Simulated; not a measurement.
# Te: structure types compared, part 2 of 4

Which of 2 starting structures gives the lowest energy for Te? Each is relaxed alike.

DFT PBE, scalar-relativistic, plane waves, PAW. The steps go on from the part before.

## Step 4: Second relaxation, mesh chosen anew (candidate A)


Input file input.yaml:

```yaml
crystal:
  lattice:
    - [5.6833275265, 0.0, 0.0]
    - [-2.8416637632, 4.921906016, 0.0]
    - [0.0, 0.0, 3.1270591098]
  atoms:
    - { symbol: Te, position: [0.3333333333, 0.6666666667, 0.5] }
    - { symbol: Te, position: [0.0, 0.0, 0.0] }
    - { symbol: Te, position: [0.6666666667, 0.3333333333, 0.5] }
basis:
  ecutwfc: 420
kpoints:
  mp_grid: { grid: [9, 9, 14] }
hamiltonian:
  xc: pbe
scf:
  occupations: { method: gaussian, width: 0.1 }
output:
  forces: true
  stress: true
  eigenvalues: true
relax:
  adjacent_minimum: "off"
  f_tol: 0.01
  max_steps: 80
  cell: { stress_tol: 0.05 }
```

The program printed:

```text
Warning: RAYON_NUM_THREADS=1 ignored (pool sized by the plan → 1); use --threads N
Engine: dft, x86_64-unknown-linux-gnu
Pseudopotentials: kind: paw
Pseudopotential: Te, paw, valence charge 16, recommended cutoff 420 eV (normal), Te.paw
Functional definition: PBE
  parameter kappa = 0.804
  parameter beta = 0.06672455060314922
  exchange = pbe_x(kappa = kappa, mu = beta*pi^2/3)
  correlation = pbe_c(beta = beta)
Crystal: 3 atoms, lattice volume = 87.473 Å³
Basis set: ecut = 420 eV, 1739 PW (Γ), exchange–correlation on 80×80×48 points (8 copies of the dense FFT grid, shifted against one another)
Bands: 29, of which v1, the nominal top of the filled ones, is band 24 counted from 1 (23 counted from 0)
Symmetry: 24 space group operations
Space group: P6/mmm (ITA 191), of the structure as read, at distance tolerance 4.4e-5 Å
k-points: 96 of 1134
Non-local potential: Te, projectors of the file, l = 0: 2, l = 1: 2, l = 2: 2, l = 3: 2
PAW form: soft (Blöchl's): semilocal exchange-correlation on the pseudo side does not see the compensation charge
PAW one-centre angular grid: Te, 590 points (default); XC on 64 Gauss nodes
Initial density: superposition of atomic densities (neutral atoms: chi_scale 0, normalization atom), corrected by the library's trained network
Initial wavefunctions: pseudopotential atomic-orbital guess
Functional: x = pbe(κ = 0.804, μ = 0.2195149727645171), c = pbe(β = 0.06672455060314922)
SCF iter   1: F=—  HF=-20938.868717 eV  |F-HF|=—  |Δ(HF+E_count)|=         —  Δρ=1.41e-3  dr2=1.35e-3  ethr=1.77e-3  ⟨swp⟩=7.1  Hψ=12416  notcnv=0
preconditioner: auto → Kerker (q_TF=auto, 2.469 Å⁻¹)  [metal: Δε(μ)=0.015 eV  Ē_g=8.674 eV  σ=0.100 eV  W_gap=0.09  n_scr=26 (ndim 8)  ℏωp=16.8 eV  f_vac=0.000  D(μ)=3.13/eV (n_scr^D=26)]
SCF iter   2: F=—  HF=-20938.866864 eV  |F-HF|=—  |Δ(HF+E_count)|=   1.85e-3  Δρ=9.07e-4  dr2=6.20e-4  ethr=2.80e-6  ⟨swp⟩=2.3  Hψ=5869  notcnv=0
SCF iter   3: F=—  HF=-20938.867270 eV  |F-HF|=—  |Δ(HF+E_count)|=   4.06e-4  Δρ=3.13e-4  dr2=8.95e-5  ethr=1.29e-6  ⟨swp⟩=3.0  Hψ=5140  notcnv=0
SCF iter   4: F=—  HF=-20938.867286 eV  |F-HF|=—  |Δ(HF+E_count)|=   1.59e-5  Δρ=1.26e-4  dr2=1.27e-5  ethr=1.86e-7  ⟨swp⟩=2.0  Hψ=3545  notcnv=0
SCF iter   5: F=—  HF=-20938.867281 eV  |F-HF|=—  |Δ(HF+E_count)|=   5.33e-6  Δρ=3.07e-5  dr2=8.25e-7  ethr=2.65e-8  ⟨swp⟩=2.0  Hψ=5028  notcnv=0
SCF iter   6: F=—  HF=-20938.867281 eV  |F-HF|=—  |Δ(HF+E_count)|=   2.18e-7  Δρ=1.15e-5  dr2=1.36e-7  ethr=1.72e-9  ⟨swp⟩=2.0  Hψ=5026  notcnv=0
SCF iter   7: F=-20938.867281 eV  HF=-20938.867281 eV  |F-HF|=3.43e-8  |Δ(HF+E_count)|=   8.79e-8  Δρ=5.12e-6  dr2=2.40e-8  ethr=2.08e-10  ⟨swp⟩=7.4  Hψ=11633  notcnv=0
SCF 1 converged in 7 iterations: F = -20938.867281 eV  dr2 = 2.40e-8
relax step   1: F+E_penalty+E_count = -20938.86728061 eV  Δ(F+E_penalty+E_count) = +0.000e0 eV  max|allowed force component| = 4.240e-18 eV/Å  Δτ_max = 0.0000 Å  P = +0.166 GPa  Ω = 87.473 Å³  (7 SCF iters, dr2 threshold 1.00e-7 eV, accepted)
Crystal: 3 atoms, lattice volume = 87.808 Å³
Initial density: handed on by an earlier stage of this run
Initial wavefunctions: those handed on with the density
iter 1 solved again at ethr=5.15e-7 eV; its pass at ethr=3.10e-3 eV (dr2=2.47e-4 eV) is discarded
SCF iter   1: F=—  HF=-20938.870553 eV  |F-HF|=—  |Δ(HF+E_count)|=         —  Δρ=4.30e-4  dr2=2.19e-4  ethr=5.15e-7  ⟨swp⟩=2.4  Hψ=16569  notcnv=0
preconditioner: auto → Kerker (q_TF=auto, 2.467 Å⁻¹)  [metal: Δε(μ)=0.009 eV  Ē_g=8.644 eV  σ=0.100 eV  W_gap=0.05  n_scr=26 (ndim 8)  ℏωp=16.8 eV  f_vac=0.000  D(μ)=3.08/eV (n_scr^D=26)]
SCF iter   2: F=—  HF=-20938.870523 eV  |F-HF|=—  |Δ(HF+E_count)|=   3.05e-5  Δρ=2.63e-4  dr2=8.23e-5  ethr=4.57e-7  ⟨swp⟩=1.0  Hψ=2784  notcnv=0
SCF iter   3: F=—  HF=-20938.870502 eV  |F-HF|=—  |Δ(HF+E_count)|=   2.08e-5  Δρ=3.59e-5  dr2=1.20e-6  ethr=1.72e-7  ⟨swp⟩=2.0  Hψ=3625  notcnv=0
SCF iter   4: F=-20938.870502 eV  HF=-20938.870502 eV  |F-HF|=5.30e-8  |Δ(HF+E_count)|=   4.29e-7  Δρ=1.59e-5  dr2=2.49e-7  ethr=6.25e-10  ⟨swp⟩=7.2  Hψ=12590  notcnv=0
SCF 2 converged in 4 iterations: F = -20938.870502 eV  dr2 = 2.49e-7
relax step   2: F+E_penalty+E_count = -20938.87050250 eV  Δ(F+E_penalty+E_count) = -3.222e-3 eV  max|allowed force component| = 1.349e-17 eV/Å  Δτ_max = 0.0000 Å  P = -0.127 GPa  Ω = 87.808 Å³  energy of the carried Pulay correction = -6.267e-5 eV  (4 SCF iters, dr2 threshold 3.00e-7 eV, accepted)
Crystal: 3 atoms, lattice volume = 87.408 Å³
Basis set: ecut = 420 eV, 1751 PW (Γ), exchange–correlation on 80×80×48 points (8 copies of the dense FFT grid, shifted against one another)
iter 1 solved again at ethr=4.69e-7 eV; its pass at ethr=3.10e-3 eV (dr2=2.25e-4 eV) is discarded
SCF iter   1: F=—  HF=-20938.870945 eV  |F-HF|=—  |Δ(HF+E_count)|=         —  Δρ=1.94e-4  dr2=4.11e-5  ethr=4.69e-7  ⟨swp⟩=3.0  Hψ=14876  notcnv=0
preconditioner: auto → Kerker (q_TF=auto, 2.469 Å⁻¹)  [metal: Δε(μ)=0.009 eV  Ē_g=8.656 eV  σ=0.100 eV  W_gap=0.05  n_scr=26 (ndim 8)  ℏωp=16.9 eV  f_vac=0.000  D(μ)=3.01/eV (n_scr^D=26)]
SCF iter   2: F=—  HF=-20938.870946 eV  |F-HF|=—  |Δ(HF+E_count)|=   4.55e-7  Δρ=1.20e-4  dr2=1.63e-5  ethr=8.56e-8  ⟨swp⟩=1.1  Hψ=2809  notcnv=0
SCF iter   3: F=—  HF=-20938.870942 eV  |F-HF|=—  |Δ(HF+E_count)|=   3.83e-6  Δρ=1.64e-5  dr2=2.51e-7  ethr=3.40e-8  ⟨swp⟩=2.0  Hψ=3622  notcnv=0
SCF iter   4: F=-20938.870942 eV  HF=-20938.870942 eV  |F-HF|=6.39e-9  |Δ(HF+E_count)|=   2.52e-8  Δρ=7.56e-6  dr2=4.98e-8  ethr=2.92e-10  ⟨swp⟩=7.0  Hψ=13023  notcnv=0
SCF 3 converged in 4 iterations: F = -20938.870942 eV  dr2 = 4.98e-8
relax step   3: F+E_penalty+E_count = -20938.87094194 eV  Δ(F+E_penalty+E_count) = -4.394e-4 eV  max|allowed force component| = 6.168e-18 eV/Å  Δτ_max = 0.0000 Å  P = +0.071 GPa  Ω = 87.408 Å³  energy of the carried Pulay correction = +5.167e-6 eV  (4 SCF iters, dr2 threshold 1.40e-7 eV, accepted)
Crystal: 3 atoms, lattice volume = 87.544 Å³
iter 1 solved again at ethr=2.51e-8 eV; its pass at ethr=3.10e-3 eV (dr2=1.21e-5 eV) is discarded
SCF iter   1: F=—  HF=-20938.870964 eV  |F-HF|=—  |Δ(HF+E_count)|=         —  Δρ=4.53e-5  dr2=1.81e-6  ethr=2.51e-8  ⟨swp⟩=3.0  Hψ=14779  notcnv=0
preconditioner: auto → Kerker (q_TF=auto, 2.468 Å⁻¹)  [metal: Δε(μ)=0.007 eV  Ē_g=8.652 eV  σ=0.100 eV  W_gap=0.04  n_scr=26 (ndim 8)  ℏωp=16.8 eV  f_vac=0.000  D(μ)=3.03/eV (n_scr^D=26)]
SCF iter   2: F=—  HF=-20938.870971 eV  |F-HF|=—  |Δ(HF+E_count)|=   7.48e-6  Δρ=2.78e-5  dr2=6.93e-7  ethr=3.78e-9  ⟨swp⟩=1.2  Hψ=2815  notcnv=0
SCF iter   3: F=-20938.870971 eV  HF=-20938.870971 eV  |F-HF|=2.67e-9  |Δ(HF+E_count)|=   1.19e-7  Δρ=3.19e-6  dr2=8.59e-9  ethr=5.27e-11  ⟨swp⟩=5.2  Hψ=13912  notcnv=0
SCF 4 converged in 3 iterations: F = -20938.870971 eV  dr2 = 8.59e-9
relax step   4: F+E_penalty+E_count = -20938.87097090 eV  Δ(F+E_penalty+E_count) = -2.896e-5 eV  max|allowed force component| = 5.397e-18 eV/Å  Δτ_max = 0.0000 Å  P = -0.003 GPa  Ω = 87.544 Å³  energy of the carried Pulay correction = -1.813e-5 eV  (3 SCF iters, dr2 threshold 2.53e-8 eV, accepted)
Initial wavefunctions: pseudopotential atomic-orbital guess (no wavefunctions were taken with the density)
iter 1 solved again at ethr=1.01e-7 eV; its pass at ethr=3.10e-3 eV (dr2=4.84e-5 eV) is discarded
SCF iter   1: F=—  HF=-20938.870891 eV  |F-HF|=—  |Δ(HF+E_count)|=         —  Δρ=1.12e-4  dr2=2.46e-7  ethr=1.01e-7  ⟨swp⟩=3.4  Hψ=19411  notcnv=0
SCF iter   2: F=—  HF=-20938.870966 eV  |F-HF|=—  |Δ(HF+E_count)|=   7.47e-5  Δρ=5.70e-5  dr2=6.52e-8  ethr=5.12e-10  ⟨swp⟩=2.0  Hψ=4845  notcnv=0
SCF iter   3: F=—  HF=-20938.870988 eV  |F-HF|=—  |Δ(HF+E_count)|=   2.20e-5  Δρ=1.08e-6  dr2=7.48e-10  ethr=1.36e-10  ⟨swp⟩=1.0  Hψ=2786  notcnv=0
SCF iter   4: F=—  HF=-20938.870988 eV  |F-HF|=—  |Δ(HF+E_count)|=   2.14e-9  Δρ=5.55e-7  dr2=2.46e-10  ethr=1.56e-12  ⟨swp⟩=2.6  Hψ=4943  notcnv=0
SCF iter   5: F=-20938.870988 eV  HF=-20938.870988 eV  |F-HF|=1.46e-11  |Δ(HF+E_count)|=  6.04e-10  Δρ=1.33e-7  dr2=8.43e-12  ethr=1.00e-12  ⟨swp⟩=5.6  Hψ=15250  notcnv=0
SCF 5 converged in 5 iterations: F = -20938.870988 eV  dr2 = 8.43e-12
relax step   5: F+E_penalty+E_count = -20938.87098760 eV  Δ(F+E_penalty+E_count) = -1.669e-5 eV  max|allowed force component| = 1.927e-18 eV/Å  Δτ_max = 0.0000 Å  P = -0.003 GPa  Ω = 87.544 Å³  stress off target by 3.58e-3 GPa  SCF on the basis re-selected at this cell (its energy is not comparable with the rows above)  (5 SCF iters)
basis re-selected at this cell: Δ(F+E_penalty+E_count) = -1.669e-5 eV, ΔP = -0.000 GPa vs the last step (what re-selecting the basis moved, of the pressure what is left beyond the Pulay correction that the steps carried, after the strain that the cell walked since its last selection, with what the two solves' SCF thresholds leave and, on support functions, any second-order correction that the steps lacked; it is no measure of the basis error at this ecutwfc). This SCF's stress stands 3.58e-3 GPa from its target on what of the cell is left free (relax.cell.stress_tol is 5.00e-2 GPa) and its largest allowed force component is 1.93e-18 eV/Å (relax.f_tol is 1.00e-2 eV/Å): within both
SCF converged after 5 iterations
Free energy (F): -20938.870988 eV
Harris-Foulkes:  -20938.870988 eV  (|F-HF|=1.46e-11)
Internal energy: -20938.855826 eV  (E = F + TS)
E sigma→0 (E₀):  -20938.863407 eV
Entropy (-TS):   -0.015162 eV (-5.054 meV/atom)
Fermi energy:    10.819815 eV
--- Per-component energies (eV) ---
  E_band       = -697.255626
  E_kinetic    = 539.737527
  E_local      = -3169.400083  (includes V_loc(G=0)·N_el)
  E_nonlocal   = -931.893452
  E_hartree    = 2156.649606
  E_xc         = -372.188666
  E_vxc        = -311.453740  (∫ρ·V_xc dr)
  E_paw        = -13985.515298  (= ΣΔE_a)
  E_vpaw       = -1137.544325  (= ΣTr[D̂ρ^β])
  E_aug_tail   = -0.000603  (compensation charges beyond the density's cutoff)
  E_ewald      = -5176.244856
  E_smearing   = -0.015162  (= −TS)
  E_closure    = -0.000000  (closes the sum)
  Σ components = -20938.870988   (vs F -20938.870988, Δ=0.00e0)
--- Forces (eV/Å), atoms counted from 1 ---
  atom   1  Te    -0.00000000     0.00000000     0.00000000
  atom   2  Te     0.00000000     0.00000000     0.00000000
  atom   3  Te     0.00000000    -0.00000000     0.00000000
  max |Σ_I F_I| component: 1.16e-18 eV/Å
--- Stress (GPa, compression-positive) ---
       -0.003584       0.000000       0.000000
        0.000000      -0.003584       0.000000
        0.000000       0.000000      -0.001510
  P = ⅓ Tr σ = -0.0029 GPa (-0.029 kbar)
--- Band table (eV; the first three rows and the last of 96) ---
  k-point 0: bands = ["-26.6364", "-26.6180", "-26.6025", "-26.6025", "-26.5895", "-26.5895", "-26.5850", "-26.5850", "-26.5818", "-26.5818", "-26.1722", "-26.1081", "-26.1081", "-26.0490", "-26.0490", "-2.9622", "0.0366", "0.1105", "6.2946", "6.2946", "6.6733", "6.6733", "11.9896", "13.1783", "13.1783", "14.4416", "14.6437", "16.7881", "19.2748"]
  k-point 1: bands = ["-26.6331", "-26.6147", "-26.6024", "-26.6024", "-26.5904", "-26.5904", "-26.5850", "-26.5850", "-26.5826", "-26.5826", "-26.1688", "-26.1090", "-26.1090", "-26.0489", "-26.0489", "-2.8929", "0.1010", "0.1640", "6.3565", "6.3565", "6.7477", "6.7477", "11.2569", "13.1740", "13.1740", "13.8446", "14.0275", "17.6565", "19.3410"]
  k-point 2: bands = ["-26.6239", "-26.6054", "-26.6022", "-26.6022", "-26.5930", "-26.5930", "-26.5851", "-26.5851", "-26.5847", "-26.5847", "-26.1594", "-26.1115", "-26.1115", "-26.0487", "-26.0487", "-2.6867", "0.2914", "0.3178", "6.5379", "6.5379", "6.9696", "6.9696", "9.8251", "12.5251", "12.6699", "13.1300", "13.1300", "18.9444", "18.9444"]
  k-point 95: bands = ["-26.6100", "-26.6090", "-26.6036", "-26.6036", "-26.5981", "-26.5955", "-26.5955", "-26.5743", "-26.5571", "-26.5571", "-26.1265", "-26.1265", "-26.1039", "-26.0474", "-26.0474", "0.5115", "0.5115", "1.0529", "5.2650", "5.6876", "5.6876", "9.0272", "9.8593", "9.8593", "10.5093", "10.5093", "13.1040", "14.6399", "18.0493"]
--- Relaxed structure (4 steps of the walk, 4 accepted, 1 SCFs on fresh bases) ---
  F+E_penalty+E_count = -20938.87098760 eV   max|allowed force component| = 1.927e-18 eV/Å   (the final SCF, on the basis selected at the relaxed cell)
  cell:  # Å, volume = 87.5437 Å³
    - [5.652235021072175, -2.8709681915429695e-11, -4.9315389639025e-34]
    - [-2.8261175105112244, 4.894979116422931, 1.9549121571551886e-33]
    - [-2.713412832561417e-34, 1.0853651330245669e-33, 3.1641280717586606]
  atoms:
    - { symbol: Te, position: [0.33333333333333326, 0.6666666666666666, 0.5] }
    - { symbol: Te, position: [2.640522435797352e-35, 2.9101059645984797e-35, -2.0590230357872116e-84] }
    - { symbol: Te, position: [0.6666666666666667, 0.3333333333333333, 0.5] }
```

Wall time 30 s (1 thread of an x86-64 CPU, shared host); peak memory 0.54 GiB.

Relaxation path:

| step | E - E(step 1) (eV/cell) | largest force component (eV/Å) | pressure (GPa) | volume (Å³) |
| --- | --- | --- | --- | --- |
| 1 | 0.0000 | 0.0000 | 0.17 | 87.47 |
| 2 | -0.0032 | 0.0000 | -0.13 | 87.81 |
| 3 | -0.0037 | 0.0000 | 0.07 | 87.41 |
| 4 | -0.0037 | 0.0000 | 0.00 | 87.54 |
| 5 | -0.0037 | 0.0000 | 0.00 | 87.54 |

Step 1 is the start. Step 5 repeats the geometry before it on a plane-wave basis chosen anew for that cell, so its energy need not be comparable with the rows above.

|  | before | after | change |
| --- | --- | --- | --- |
| a (Å) | 5.683 | 5.652 | -0.5 % |
| b (Å) | 5.683 | 5.652 | -0.5 % |
| c (Å) | 3.127 | 3.164 | +1.2 % |
| volume (Å³/atom) | 29.16 | 29.18 | +0.1 % |
| shortest distance (Å) | 3.127 | 3.164 | +1.2 % |
| space group (0.01 Å) | P6/mmm | P6/mmm | same |

Forces and stress were held to the start's 24 operations: a distortion of lower symmetry was not tested.

## Step 5: Candidate B: C type (P6_3mc, No. 186)

Symmetry: P6_3mc, No. 186, hexagonal system. Conventional cell: a = 3.938 Å, b = 3.938 Å, c = 10.825 Å, α = 90.00°, β = 90.00°, γ = 120.00°. Te (site symmetry 3m) has 3 Te at 2.27 Å as nearest neighbours.

```cif
data_structure
_symmetry_space_group_name_H-M 'P6_3mc'
_symmetry_Int_Tables_number 186
_cell_length_a 3.9379
_cell_length_b 3.9379
_cell_length_c 10.8254
_cell_angle_alpha 90.000
_cell_angle_beta 90.000
_cell_angle_gamma 120.000
_cell_volume 145.38
loop_
_atom_site_label
_atom_site_type_symbol
_atom_site_symmetry_multiplicity
_atom_site_Wyckoff_symbol
_atom_site_fract_x
_atom_site_fract_y
_atom_site_fract_z
_atom_site_occupancy
Te1 Te 2 a 0.00000 0.00000 0.00000 1
Te2 Te 2 b 0.33333 0.66667 0.00500 1
```

## Step 6: Quick check of gap, pressure and forces (candidate B)

Input file input.yaml:

```yaml
crystal:
  lattice:
    - [3.9379424429, 0.0, 0.0]
    - [-1.9689712215, 3.4103581942, 0.0]
    - [0.0, 0.0, 10.82536116]
  atoms:
    - { symbol: Te, position: [0.0, 0.0, 0.0] }
    - { symbol: Te, position: [0.0, 0.0, 0.5] }
    - { symbol: Te, position: [0.3333333333, 0.6666666667, 0.005] }
    - { symbol: Te, position: [0.6666666667, 0.3333333333, 0.505] }
basis:
  ecutwfc: 420
kpoints:
  mp_grid: { grid: [6, 6, 2] }
hamiltonian:
  xc: pbe
scf:
  occupations: { method: gaussian, width: 0.1 }
  lower_state_search: "off"
output:
  forces: true
  stress: true
  eigenvalues: true
```

The program printed, shortened:

```text
Warning: RAYON_NUM_THREADS=1 ignored (pool sized by the plan → 1); use --threads N
[...]
[... 3 set-up lines as earlier in the session ...]
[...]
Crystal: 4 atoms, lattice volume = 145.382 Å³
Basis set: ecut = 420 eV, 2869 PW (Γ), exchange–correlation on 54×54×150 points (8 copies of the dense FFT grid, shifted against one another)
[...]
--- Forces (eV/Å), atoms counted from 1 ---
  atom   1  Te     0.00000000    -0.00000000    -0.94102994
  atom   2  Te    -0.00000000     0.00000000    -0.94102994
  atom   3  Te    -0.00000000     0.00000000     0.94103129
  atom   4  Te     0.00000000    -0.00000000     0.94103129
[...]
--- Stress (GPa, compression-positive) ---
       99.186793      -0.000000      -0.000000
       -0.000000      99.186793      -0.000000
       -0.000000      -0.000000      -0.039271
  P = ⅓ Tr σ = 66.1114 GPa (661.114 kbar)
--- Band table (eV; the first three rows and the last of 14) ---
[...]
```

It took 3.3 s on 1 thread of an x86-64 CPU, shared host; peak memory 0.41 GiB.

From the probe: pressure 66.1 GPa, largest force 0.94 eV/Å, gap on this mesh none (metal). Stress or forces are large, so a loose relaxation on a coarse mesh comes first.

(Continued in part 3 of 4.)
